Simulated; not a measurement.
**NbRe2: from a guess to a relaxed structure**

Where does this trial cell of NbRe2 go when cell and atoms are let free?

Program: an electronic-structure code. Level of theory: DFT PBE, scalar-relativistic, plane waves, PAW. These are calculated values, not measurements.

2 further runs of the same task are left out: 1 that didn't finish, 1 set aside as unsound or not needed.

**1. Starting point**

It takes space group Fm-3m (No. 225, cubic). The conventional cell has a = 6.017 Å, b = 6.017 Å, c = 6.017 Å, α = 90.00°, β = 90.00°, γ = 90.00°. Nb (site symmetry m-3m) is surrounded by 8 Re at 2.61 Å. Re (site symmetry -43m) has 4 Nb at 2.61 Å as nearest neighbours.

As a file:

```cif
data_structure
_symmetry_space_group_name_H-M 'Fm-3m'
_symmetry_Int_Tables_number 225
_cell_length_a 6.0171
_cell_length_b 6.0171
_cell_length_c 6.0171
_cell_angle_alpha 90.000
_cell_angle_beta 90.000
_cell_angle_gamma 90.000
_cell_volume 217.85
loop_
_atom_site_label
_atom_site_type_symbol
_atom_site_symmetry_multiplicity
_atom_site_Wyckoff_symbol
_atom_site_fract_x
_atom_site_fract_y
_atom_site_fract_z
_atom_site_occupancy
Nb1 Nb 4 a 0.00000 0.00000 0.00000 1
Re1 Re 8 c 0.25000 0.75000 0.75000 1
```

Recipe of the guess: species swapped into a database cell of Al2Pt (Fm-3m, No. 225), with Re on the Al sites and Nb on the Pt sites. Its size is a rough estimate.

**2. The guess as it stands, on a coarse mesh**

File input.yaml:

```yaml
crystal:
  lattice:
    - [0.0, 3.0085271, 3.0085271]
    - [3.0085271, 0.0, 3.0085271]
    - [3.0085271, 3.0085271, 0.0]
  atoms:
    - { symbol: Nb, position: [0.0, 0.0, 0.0] }
    - { symbol: Re, position: [0.25, 0.25, 0.25] }
    - { symbol: Re, position: [0.75, 0.75, 0.75] }
basis:
  ecutwfc: 420
kpoints:
  mp_grid: { grid: [6, 6, 6] }
hamiltonian:
  xc: pbe
scf:
  occupations: { method: gaussian, width: 0.1 }
  lower_state_search: "off"
output:
  forces: true
  stress: true
  eigenvalues: true
```

On the command line:

```sh
> dft run input.yaml --threads 1 --pin off --max-ram 2048MiB --backend cpu --events-out ev --progress --plain --runs-dir out
```

The log of the run, cut to the lines that bear on the results:

```text
[...]
SCF converged after 7 iterations
Free energy (F): -26285.273764 eV
[...]
E sigma→0 (E₀):  -26285.263355 eV
Entropy (-TS):   -0.020817 eV (-6.939 meV/atom)
Fermi energy:    18.082548 eV
[...]
--- Forces (eV/Å), atoms counted from 1 ---
  atom   1  Nb    -0.00000000    -0.00000000     0.00000000
  atom   2  Re     0.00000000     0.00000000     0.00000000
  atom   3  Re    -0.00000000     0.00000000     0.00000000
[...]
--- Stress (GPa, compression-positive) ---
        7.791878       0.000000       0.000000
        0.000000       7.791878       0.000000
        0.000000      -0.000000       7.791878
  P = ⅓ Tr σ = 7.7919 GPa (77.919 kbar)
--- Band table (eV; the first three rows and the last of 16) ---
  k-point 0: bands = ["-61.3381", "-61.3024", "-35.7692", "-23.3537", "-23.3537", "-23.3537", "-23.1476", "-23.1476", "-23.1476", "-12.0057", "-12.0057", "-12.0057", "10.8015", "13.6960", "13.6960", "15.8220", "15.8220", "15.8220", "16.8623", "16.8623", "16.8623", "20.8511", "20.8511", [...]
[...]
```

Wall time 2 s (1 thread of Arm Neoverse V1, shared host); peak memory 0.31 GiB.

From the probe: pressure 7.8 GPa, largest force 0.00 eV/Å, gap on this mesh none (metal). A cheap, loose relaxation comes first.

**3. Coarse relaxation**

input.yaml: that of step 2 with these lines changed.

```diff
@@ -22 +22,6 @@
   eigenvalues: true
+relax:
+  adjacent_minimum: "off"
+  f_tol: 0.04
+  max_steps: 70
+  cell: { stress_tol: 0.4 }
```

On the command line:

```sh
> dft run input.yaml --threads 1 --pin off --max-ram 2048MiB --backend cpu --events-out ev --progress --plain --runs-dir out
```

The log of the run:

```text
Warning: RAYON_NUM_THREADS=1 ignored (pool sized by the plan → 1); use --threads N
Engine: dft, aarch64-unknown-linux-gnu
Pseudopotentials: kind: paw
Pseudopotential: Nb, paw, valence charge 13, recommended cutoff 420 eV (normal), Nb.paw
Pseudopotential: Re, paw, valence charge 15, recommended cutoff 420 eV (normal), Re.paw
Functional definition: PBE
  parameter kappa = 0.804
  parameter beta = 0.06672455060314922
  exchange = pbe_x(kappa = kappa, mu = beta*pi^2/3)
  correlation = pbe_c(beta = beta)
Crystal: 3 atoms, lattice volume = 54.462 Å³
Basis set: ecut = 420 eV, 1067 PW (Γ), exchange–correlation on 60×60×60 points (8 copies of the dense FFT grid, shifted against one another)
Bands: 26, of which v1, the nominal top of the filled ones, is band 22 counted from 1 (21 counted from 0)
Symmetry: 48 space group operations
Space group: Fm-3m (ITA 225), of the structure as read, at distance tolerance 3.8e-5 Å
k-points: 16 of 216
Non-local potential: Nb, projectors of the file, l = 0: 3, l = 1: 2, l = 2: 2, l = 3: 1
Non-local potential: Re, projectors of the file, l = 0: 3, l = 1: 2, l = 2: 2, l = 3: 1
PAW form: soft (Blöchl's): semilocal exchange-correlation on the pseudo side does not see the compensation charge
PAW one-centre angular grid: Nb, 590 points (default); XC on 64 Gauss nodes
PAW one-centre angular grid: Re, 590 points (default); XC on 64 Gauss nodes
Initial density: superposition of atomic densities (neutral atoms: chi_scale 0, normalization atom), corrected by the library's trained network
Initial wavefunctions: pseudopotential atomic-orbital guess
Functional: x = pbe(κ = 0.804, μ = 0.2195149727645171), c = pbe(β = 0.06672455060314922)
SCF iter   1: F=—  HF=-26285.276104 eV  |F-HF|=—  |Δ(HF+E_count)|=         —  Δρ=5.97e-3  dr2=2.40e-2  ethr=1.77e-3  ⟨swp⟩=5.4  Hψ=1585  notcnv=0
preconditioner: auto → Kerker (q_TF=auto, 2.623 Å⁻¹)  [metal: Δε(μ)=0.019 eV  Ē_g=4.361 eV  σ=0.100 eV  W_gap=0.11  n_scr=14 (ndim 8)  ℏωp=21.9 eV  f_vac=0.005  D(μ)=4.04/eV (n_scr^D=58)]
SCF iter   2: F=—  HF=-26285.274302 eV  |F-HF|=—  |Δ(HF+E_count)|=   1.80e-3  Δρ=3.10e-3  dr2=5.40e-3  ethr=5.58e-5  ⟨swp⟩=1.8  Hψ=581  notcnv=0
SCF iter   3: F=—  HF=-26285.273779 eV  |F-HF|=—  |Δ(HF+E_count)|=   5.23e-4  Δρ=4.95e-4  dr2=1.25e-4  ethr=1.26e-5  ⟨swp⟩=2.0  Hψ=525  notcnv=0
SCF iter   4: F=—  HF=-26285.273764 eV  |F-HF|=—  |Δ(HF+E_count)|=   1.52e-5  Δρ=1.10e-4  dr2=1.18e-5  ethr=2.90e-7  ⟨swp⟩=2.0  Hψ=546  notcnv=0
SCF iter   5: F=—  HF=-26285.273763 eV  |F-HF|=—  |Δ(HF+E_count)|=   1.14e-6  Δρ=3.66e-5  dr2=9.71e-7  ethr=2.74e-8  ⟨swp⟩=2.0  Hψ=544  notcnv=0
SCF iter   6: F=—  HF=-26285.273764 eV  |F-HF|=—  |Δ(HF+E_count)|=   4.74e-7  Δρ=1.23e-5  dr2=1.15e-7  ethr=2.33e-10  ⟨swp⟩=6.6  Hψ=1621  notcnv=0
SCF iter   7: F=-26285.273764 eV  HF=-26285.273764 eV  |F-HF|=4.02e-9  |Δ(HF+E_count)|=   1.16e-7  Δρ=2.88e-6  dr2=4.95e-9  ethr=2.33e-10  ⟨swp⟩=4.2  Hψ=1326  notcnv=0
SCF 1 converged in 7 iterations: F = -26285.273764 eV  dr2 = 4.95e-9
relax step   1: F+E_penalty+E_count = -26285.27376366 eV  Δ(F+E_penalty+E_count) = +0.000e0 eV  max|allowed force component| = 2.776e-17 eV/Å  Δτ_max = 0.0000 Å  P = +7.792 GPa  Ω = 54.462 Å³  (7 SCF iters, dr2 threshold 1.00e-7 eV, accepted)
Crystal: 3 atoms, lattice volume = 59.687 Å³
Basis set: ecut = 420 eV, 1211 PW (Γ), exchange–correlation on 60×60×60 points (8 copies of the dense FFT grid, shifted against one another)
Initial density: handed on by an earlier stage of this run
Initial wavefunctions: those handed on with the density
iter 1 solved again at ethr=7.97e-5 eV; its pass at ethr=3.10e-3 eV (dr2=3.43e-2 eV) is discarded
SCF iter   1: F=—  HF=-26285.223600 eV  |F-HF|=—  |Δ(HF+E_count)|=         —  Δρ=5.86e-3  dr2=3.45e-2  ethr=7.97e-5  ⟨swp⟩=1.6  Hψ=2093  notcnv=0
preconditioner: auto → LDOS  [metal: Δε(μ)=0.044 eV  Ē_g=3.958 eV  σ=0.100 eV  W_gap=0.24  n_scr=14 (ndim 8)  ℏωp=21.0 eV  f_vac=0.012  D(μ)=5.23/eV (n_scr^D=58)  β→1.0]
SCF iter   2: F=—  HF=-26285.220969 eV  |F-HF|=—  |Δ(HF+E_count)|=   2.63e-3  Δρ=3.23e-3  dr2=9.86e-3  ethr=7.97e-5  ⟨swp⟩=2.0  Hψ=676  notcnv=0
preconditioner: auto → Kerker (q_TF=auto, 2.583 Å⁻¹)  [metal: Δε(μ)=0.022 eV  Ē_g=3.948 eV  σ=0.100 eV  W_gap=0.12  n_scr=14 (ndim 8)  ℏωp=21.0 eV  f_vac=0.007  D(μ)=5.46/eV (n_scr^D=64)  β→0.5]
SCF iter   3: F=—  HF=-26285.219734 eV  |F-HF|=—  |Δ(HF+E_count)|=   1.23e-3  Δρ=8.90e-4  dr2=9.09e-4  ethr=2.29e-5  ⟨swp⟩=2.0  Hψ=536  notcnv=0
SCF iter   4: F=—  HF=-26285.219677 eV  |F-HF|=—  |Δ(HF+E_count)|=   5.75e-5  Δρ=2.89e-4  dr2=9.92e-5  ethr=2.11e-6  ⟨swp⟩=2.0  Hψ=489  notcnv=0
SCF iter   5: F=—  HF=-26285.219669 eV  |F-HF|=—  |Δ(HF+E_count)|=   7.70e-6  Δρ=6.77e-5  dr2=3.41e-6  ethr=2.31e-7  ⟨swp⟩=2.0  Hψ=547  notcnv=0
SCF iter   6: F=-26285.219672 eV  HF=-26285.219672 eV  |F-HF|=1.61e-7  |Δ(HF+E_count)|=   2.88e-6  Δρ=1.38e-5  dr2=9.18e-8  ethr=6.98e-10  ⟨swp⟩=3.1  Hψ=1594  notcnv=0
SCF 2 converged in 6 iterations: F = -26285.219672 eV  dr2 = 9.18e-8
relax step   2: F+E_penalty+E_count = -26285.21967209 eV  Δ(F+E_penalty+E_count) = +5.409e-2 eV  max|allowed force component| = 4.780e-17 eV/Å  Δτ_max = 0.0000 Å  P = -9.552 GPa  Ω = 59.687 Å³  energy of the carried Pulay correction = -2.993e-3 eV  (6 SCF iters, dr2 threshold 3.00e-7 eV, rejected (line search))
Crystal: 3 atoms, lattice volume = 56.691 Å³
iter 1 solved again at ethr=2.05e-5 eV; its pass at ethr=3.10e-3 eV (dr2=8.83e-3 eV) is discarded
SCF iter   1: F=—  HF=-26285.321331 eV  |F-HF|=—  |Δ(HF+E_count)|=         —  Δρ=3.14e-3  dr2=8.95e-3  ethr=2.05e-5  ⟨swp⟩=1.7  Hψ=2099  notcnv=0
preconditioner: auto → Kerker (q_TF=auto, 2.605 Å⁻¹)  [metal: Δε(μ)=0.051 eV  Ē_g=4.188 eV  σ=0.100 eV  W_gap=0.26  n_scr=14 (ndim 8)  ℏωp=21.5 eV  f_vac=0.002  D(μ)=4.81/eV (n_scr^D=58)]
SCF iter   2: F=—  HF=-26285.320530 eV  |F-HF|=—  |Δ(HF+E_count)|=   8.01e-4  Δρ=1.52e-3  dr2=2.06e-3  ethr=2.05e-5  ⟨swp⟩=1.6  Hψ=429  notcnv=0
SCF iter   3: F=—  HF=-26285.320277 eV  |F-HF|=—  |Δ(HF+E_count)|=   2.53e-4  Δρ=4.13e-4  dr2=1.98e-4  ethr=4.78e-6  ⟨swp⟩=2.0  Hψ=532  notcnv=0
SCF iter   4: F=—  HF=-26285.320254 eV  |F-HF|=—  |Δ(HF+E_count)|=   2.32e-5  Δρ=1.17e-4  dr2=1.17e-5  ethr=4.60e-7  ⟨swp⟩=2.0  Hψ=555  notcnv=0
SCF iter   5: F=—  HF=-26285.320262 eV  |F-HF|=—  |Δ(HF+E_count)|=   8.38e-6  Δρ=2.96e-5  dr2=4.69e-7  ethr=2.71e-8  ⟨swp⟩=2.1  Hψ=563  notcnv=0
SCF iter   6: F=—  HF=-26285.320259 eV  |F-HF|=—  |Δ(HF+E_count)|=   2.88e-6  Δρ=9.44e-6  dr2=4.12e-8  ethr=1.09e-9  ⟨swp⟩=2.0  Hψ=563  notcnv=0
SCF iter   7: F=-26285.320259 eV  HF=-26285.320259 eV  |F-HF|=1.51e-9  |Δ(HF+E_count)|=   6.07e-8  Δρ=1.44e-6  dr2=7.65e-10  ethr=4.47e-12  ⟨swp⟩=3.5  Hψ=1674  notcnv=0
SCF 3 converged in 7 iterations: F = -26285.320259 eV  dr2 = 7.65e-10
relax step   3: F+E_penalty+E_count = -26285.32025912 eV  Δ(F+E_penalty+E_count) = -4.650e-2 eV  max|allowed force component| = 1.511e-16 eV/Å  Δτ_max = 0.0000 Å  P = -0.629 GPa  Ω = 56.691 Å³  energy of the carried Pulay correction = -1.311e-3 eV  (7 SCF iters, accepted)
Crystal: 3 atoms, lattice volume = 56.518 Å³
iter 1 solved again at ethr=7.84e-8 eV; its pass at ethr=3.10e-3 eV (dr2=3.37e-5 eV) is discarded
SCF iter   1: F=—  HF=-26285.320728 eV  |F-HF|=—  |Δ(HF+E_count)|=         —  Δρ=1.90e-4  dr2=3.29e-5  ethr=7.84e-8  ⟨swp⟩=2.0  Hψ=2026  notcnv=0
preconditioner: auto → Kerker (q_TF=auto, 2.607 Å⁻¹)  [metal: Δε(μ)=0.032 eV  Ē_g=4.186 eV  σ=0.100 eV  W_gap=0.18  n_scr=14 (ndim 8)  ℏωp=21.5 eV  f_vac=0.003  D(μ)=4.73/eV (n_scr^D=58)]
SCF iter   2: F=—  HF=-26285.320720 eV  |F-HF|=—  |Δ(HF+E_count)|=   7.86e-6  Δρ=9.38e-5  dr2=8.10e-6  ethr=7.65e-8  ⟨swp⟩=1.6  Hψ=427  notcnv=0
SCF iter   3: F=—  HF=-26285.320719 eV  |F-HF|=—  |Δ(HF+E_count)|=   9.60e-7  Δρ=2.58e-5  dr2=7.77e-7  ethr=1.88e-8  ⟨swp⟩=2.0  Hψ=535  notcnv=0
iter 4 did not close the SCF: its close was put off for the readings that it lacked (scf_convergence_deferred on its scf_iter line)
SCF iter   4: F=-26285.320719 eV  HF=-26285.320719 eV  |F-HF|=7.75e-9  |Δ(HF+E_count)|=   3.94e-8  Δρ=8.21e-6  dr2=6.91e-8  ethr=1.81e-9  ⟨swp⟩=2.0  Hψ=556  notcnv=0
iter 5 did not close the SCF: its close was put off for the readings that it lacked (scf_convergence_deferred on its scf_iter line)
SCF iter   5: F=-26285.320719 eV  HF=-26285.320719 eV  |F-HF|=2.58e-10  |Δ(HF+E_count)|=   1.43e-8  Δρ=2.70e-6  dr2=5.10e-9  ethr=1.61e-10  ⟨swp⟩=2.0  Hψ=564  notcnv=0
SCF iter   6: F=-26285.320719 eV  HF=-26285.320719 eV  |F-HF|=2.07e-10  |Δ(HF+E_count)|=   2.08e-9  Δρ=6.36e-7  dr2=1.93e-10  ethr=1.19e-11  ⟨swp⟩=1.1  Hψ=1046  notcnv=0
SCF 4 converged in 6 iterations: F = -26285.320719 eV  dr2 = 1.93e-10
relax step   4: F+E_penalty+E_count = -26285.32071930 eV  Δ(F+E_penalty+E_count) = -4.602e-4 eV  max|allowed force component| = 8.172e-17 eV/Å  Δτ_max = 0.0000 Å  P = -0.037 GPa  Ω = 56.518 Å³  energy of the carried Pulay correction = -1.212e-3 eV  (6 SCF iters, dr2 threshold 3.00e-7 eV, accepted)
Initial wavefunctions: pseudopotential atomic-orbital guess (no wavefunctions were taken with the density)
iter 1 solved again at ethr=8.63e-8 eV; its pass at ethr=3.10e-3 eV (dr2=3.71e-5 eV) is discarded
SCF iter   1: F=—  HF=-26285.321866 eV  |F-HF|=—  |Δ(HF+E_count)|=         —  Δρ=1.15e-4  dr2=9.75e-7  ethr=8.63e-8  ⟨swp⟩=3.7  Hψ=2816  notcnv=0
preconditioner: auto → Kerker (q_TF=auto, 2.607 Å⁻¹)  [metal: Δε(μ)=0.033 eV  Ē_g=4.187 eV  σ=0.100 eV  W_gap=0.18  n_scr=14 (ndim 8)  ℏωp=21.5 eV  f_vac=0.003  D(μ)=4.72/eV (n_scr^D=58)]
SCF iter   2: F=—  HF=-26285.321866 eV  |F-HF|=—  |Δ(HF+E_count)|=   9.54e-7  Δρ=5.91e-5  dr2=2.46e-7  ethr=2.27e-9  ⟨swp⟩=2.4  Hψ=716  notcnv=0
iter 3 did not close the SCF: its close was put off for the readings that it lacked (scf_convergence_deferred on its scf_iter line)
SCF iter   3: F=-26285.321867 eV  HF=-26285.321867 eV  |F-HF|=4.66e-10  |Δ(HF+E_count)|=   1.07e-6  Δρ=3.02e-6  dr2=1.80e-9  ethr=5.73e-10  ⟨swp⟩=2.2  Hψ=689  notcnv=0
iter 4 did not close the SCF: its close was put off for the readings that it lacked (scf_convergence_deferred on its scf_iter line)
SCF iter   4: F=-26285.321867 eV  HF=-26285.321867 eV  |F-HF|=2.91e-11  |Δ(HF+E_count)|=   1.09e-9  Δρ=4.05e-7  dr2=4.06e-11  ethr=4.19e-12  ⟨swp⟩=2.0  Hψ=558  notcnv=0
iter 5 did not close the SCF: its close was put off for the readings that it lacked (scf_convergence_deferred on its scf_iter line)
SCF iter   5: F=-26285.321867 eV  HF=-26285.321867 eV  |F-HF|=0.00e0  |Δ(HF+E_count)|=  2.55e-11  Δρ=8.87e-8  dr2=4.10e-12  ethr=1.00e-12  ⟨swp⟩=1.0  Hψ=416  notcnv=0
iter 6 did not close the SCF: its close was put off for the readings that it lacked (scf_convergence_deferred on its scf_iter line)
SCF iter   6: F=-26285.321867 eV  HF=-26285.321867 eV  |F-HF|=1.09e-11  |Δ(HF+E_count)|=  7.28e-12  Δρ=1.84e-8  dr2=2.30e-13  ethr=1.00e-12  ⟨swp⟩=1.0  Hψ=416  notcnv=0
SCF iter   7: F=-26285.321867 eV  HF=-26285.321867 eV  |F-HF|=0.00e0  |Δ(HF+E_count)|=    0.00e0  Δρ=7.06e-9  dr2=5.43e-14  ethr=1.00e-12  ⟨swp⟩=1.1  Hψ=897  notcnv=0
SCF 5 converged in 7 iterations: F = -26285.321867 eV  dr2 = 5.43e-14
relax step   5: F+E_penalty+E_count = -26285.32186659 eV  Δ(F+E_penalty+E_count) = -1.147e-3 eV  max|allowed force component| = 7.401e-17 eV/Å  Δτ_max = 0.0000 Å  P = -0.039 GPa  Ω = 56.518 Å³  stress off target by 3.88e-2 GPa  SCF on the basis re-selected at this cell (its energy is not comparable with the rows above)  (7 SCF iters)
basis re-selected at this cell: Δ(F+E_penalty+E_count) = -1.147e-3 eV, ΔP = -0.002 GPa vs the last step (what re-selecting the basis moved, of the pressure what is left beyond the Pulay correction that the steps carried, after the strain that the cell walked since its last selection, with what the two solves' SCF thresholds leave and, on support functions, any second-order correction that the steps lacked; it is no measure of the basis error at this ecutwfc). This SCF's stress stands 3.88e-2 GPa from its target on what of the cell is left free (relax.cell.stress_tol is 4.00e-1 GPa) and its largest allowed force component is 7.40e-17 eV/Å (relax.f_tol is 4.00e-2 eV/Å): within both
SCF converged after 7 iterations
Free energy (F): -26285.321867 eV
Harris-Foulkes:  -26285.321867 eV  (|F-HF|=0.00e0)
Internal energy: -26285.298239 eV  (E = F + TS)
E sigma→0 (E₀):  -26285.310053 eV
Entropy (-TS):   -0.023627 eV (-7.876 meV/atom)
Fermi energy:    17.281370 eV
--- Per-component energies (eV) ---
  E_band       = -403.519760
  E_kinetic    = 1472.733171
  E_local      = -2984.450860  (includes V_loc(G=0)·N_el)
  E_nonlocal   = 223.085237
  E_hartree    = 1048.830545
  E_xc         = -979.517542
  E_vxc        = -816.067471  (∫ρ·V_xc dr)
  E_paw        = -20392.937104  (= ΣΔE_a)
  E_vpaw       = -396.480768  (= ΣTr[D̂ρ^β])
  E_aug_tail   = -0.000148  (compensation charges beyond the density's cutoff)
  E_ewald      = -4673.041538
  E_smearing   = -0.023627  (= −TS)
  E_closure    = 0.000000  (closes the sum)
  Σ components = -26285.321867   (vs F -26285.321867, Δ=0.00e0)
--- Forces (eV/Å), atoms counted from 1 ---
  atom   1  Nb    -0.00000000     0.00000000    -0.00000000
  atom   2  Re     0.00000000    -0.00000000    -0.00000000
  atom   3  Re    -0.00000000     0.00000000     0.00000000
  max |Σ_I F_I| component: 2.78e-17 eV/Å
--- Stress (GPa, compression-positive) ---
       -0.038794      -0.000000       0.000000
       -0.000000      -0.038794       0.000000
        0.000000       0.000000      -0.038794
  P = ⅓ Tr σ = -0.0388 GPa (-0.388 kbar)
--- Band table (eV; the first three rows and the last of 16) ---
  k-point 0: bands = ["-62.1692", "-62.1396", "-36.6454", "-24.1527", "-24.1527", "-24.1527", "-23.9722", "-23.9722", "-23.9722", "-12.8501", "-12.8501", "-12.8501", "10.1482", "13.1269", "13.1269", "15.1033", "15.1033", "15.1033", "16.1028", "16.1028", "16.1028", "19.9253", "19.9253", "19.9253", "20.4634", "20.4634"]
  k-point 1: bands = ["-62.1672", "-62.1415", "-36.6471", "-24.1454", "-24.1418", "-24.1418", "-23.9853", "-23.9853", "-23.9775", "-12.8532", "-12.8457", "-12.8457", "10.6236", "13.3671", "13.3671", "14.6944", "15.1149", "15.1149", "16.1189", "16.1189", "16.3733", "18.7986", "19.0196", "19.0196", "20.9206", "20.9206"]
  k-point 2: bands = ["-62.1617", "-62.1469", "-36.6505", "-24.1146", "-24.1112", "-24.1112", "-24.0199", "-24.0199", "-24.0045", "-12.8583", "-12.8368", "-12.8368", "11.8651", "14.0315", "14.0315", "14.5610", "15.0247", "15.0247", "15.4435", "16.2489", "16.2489", "17.7227", "17.7227", "17.7473", "20.7389", "20.7389"]
  k-point 15: bands = ["-62.1566", "-62.1517", "-36.6545", "-24.2065", "-24.1689", "-24.1340", "-24.0069", "-23.9372", "-23.9261", "-12.8728", "-12.8326", "-12.8132", "12.9348", "13.2108", "13.4800", "14.9149", "15.0725", "15.2862", "15.8993", "16.8098", "17.0340", "17.3345", "18.2156", "18.8560", "20.2214", "20.6516"]
--- Relaxed structure (4 steps of the walk, 3 accepted, 1 SCFs on fresh bases) ---
  F+E_penalty+E_count = -26285.32186659 eV   max|allowed force component| = 7.401e-17 eV/Å   (the final SCF, on the basis selected at the relaxed cell)
  cell:  # Å, volume = 56.5184 Å³
    - [2.786531580489775e-35, 3.0459304867077988, 3.0459304867077988]
    - [3.0459304867077988, -5.915408469439724e-34, 3.0459304867077988]
    - [3.0459304867077988, 3.0459304867077988, -8.662132455922502e-34]
  atoms:
    - { symbol: Nb, position: [6.508541563421776e-36, 2.5124220741618585e-35, 2.1887315332275417e-35] }
    - { symbol: Re, position: [0.25, 0.25, 0.25] }
    - { symbol: Re, position: [0.75, 0.75, 0.75] }
```

Run time: 8.1 s. Hardware: 1 thread of Arm Neoverse V1, shared host; peak memory 0.33 GiB.

Step by step:

| step | E - E(step 1) (eV/cell) | largest force component (eV/Å) | pressure (GPa) | volume (Å³) |
| --- | --- | --- | --- | --- |
| 1 | 0.0000 | 0.0000 | 7.79 | 54.46 |
| 2 | 0.0541 | 0.0000 | -9.55 | 59.69 |
| 3 | -0.0465 | 0.0000 | -0.63 | 56.69 |
| 4 | -0.0470 | 0.0000 | -0.04 | 56.52 |
| 5 | -0.0481 | 0.0000 | -0.04 | 56.52 |

Step 1 is the start. Step 5 repeats the geometry before it on a plane-wave basis chosen anew for that cell, so its energy need not be comparable with the rows above. Step 2 was tried and not accepted.

Lengths and angles in the start's conventional setting:

|  | before | after | change |
| --- | --- | --- | --- |
| a (Å) | 6.017 | 6.092 | +1.2 % |
| b (Å) | 6.017 | 6.092 | +1.2 % |
| c (Å) | 6.017 | 6.092 | +1.2 % |
| volume (Å³/atom) | 18.15 | 18.84 | +3.8 % |
| shortest distance (Å) | 2.605 | 2.638 | +1.2 % |
| space group (0.01 Å) | Fm-3m | Fm-3m | same |

Forces and stress were held to the start's 48 operations: a distortion of lower symmetry was not tested.

**4. Spin check on a coarse mesh**

File input.yaml:

```yaml
crystal:
  lattice:
    - [0.0, 3.0459304867, 3.0459304867]
    - [3.0459304867, 0.0, 3.0459304867]
    - [3.0459304867, 3.0459304867, 0.0]
  atoms:
    - { symbol: Nb, position: [0.0, 0.0, 0.0], spin: 1.0 }
    - { symbol: Re, position: [0.25, 0.25, 0.25], spin: 1.0 }
    - { symbol: Re, position: [0.75, 0.75, 0.75], spin: 1.0 }
basis:
  ecutwfc: 420
kpoints:
  mp_grid: { grid: [6, 6, 6] }
hamiltonian:
  xc: pbe
scf:
  occupations: { method: gaussian, width: 0.1 }
  lower_state_search: "off"
output:
  forces: true
  stress: true
  eigenvalues: true
  populations: true
magnetization:
  spin_polarized: true
```

On the command line:

```sh
> dft run input.yaml --threads 1 --pin off --max-ram 2048MiB --backend cpu --events-out ev --progress --plain --runs-dir out
```

The log of the run, cut to the lines that bear on the results:

```text
[...]
SCF converged after 15 iterations
Magnetization: 0.0000 μB (21.5000 up, 21.5000 down)
Absolute magnetization: 0.0000 μB (∫|ρ↑−ρ↓|, with the PAW one-centre terms)
Spin contamination: 0.0000 ħ² per cell (⟨S²⟩ above its minimum at these occupations)
Per-site moments (μB) at R_I (Å): [(5.453957412881105e-7, 1.088114436603026), (2.3137038469983094e-6, 1.088114436603026), (2.313703846992268e-6, 1.088114436603026)]
Free energy (F): -26285.321867 eV
[...]
E sigma→0 (E₀):  -26285.310053 eV
Entropy (-TS):   -0.023627 eV (-7.876 meV/atom)
Fermi energy:    17.281373 eV
[...]
--- Forces (eV/Å), atoms counted from 1 ---
  atom   1  Nb    -0.00000000    -0.00000000     0.00000000
  atom   2  Re     0.00000000    -0.00000000    -0.00000000
  atom   3  Re     0.00000000     0.00000000    -0.00000000
[...]
--- Stress (GPa, compression-positive) ---
       -0.038789       0.000000       0.000000
        0.000000      -0.038789       0.000000
       -0.000000      -0.000000      -0.038789
  P = ⅓ Tr σ = -0.0388 GPa (-0.388 kbar)
--- Band table (eV; the first three rows and the last of 32) ---
[...]
--- Löwdin populations: 3 sites ---
  site symbol       q [e]    m [muB]
     0     Nb     13.2171     0.0000
     1     Re     14.7778     0.0000
     2     Re     14.7778     0.0000
  spilling = 0.005288 (of n_electrons = 43.000000)
```

It took 5 s on 1 thread of Arm Neoverse V1, shared host; peak memory 0.33 GiB.

Per atom:

```
atom  Löwdin electrons
 Nb1             13.22
 Re2             14.78
 Re3             14.78
```

The Löwdin counts miss 0.23 of the 43 electrons, which the atomic orbitals do not span, so they are no charges.

The same cell is solved with trial moments on Nb and Re. The largest site moment that stays is 0.00 μB and the cell's total 0.00 μB. The workflow keeps spin only above 0.25 μB on a site, so the next run goes without spin.

(Continued in part 2 of 2.)
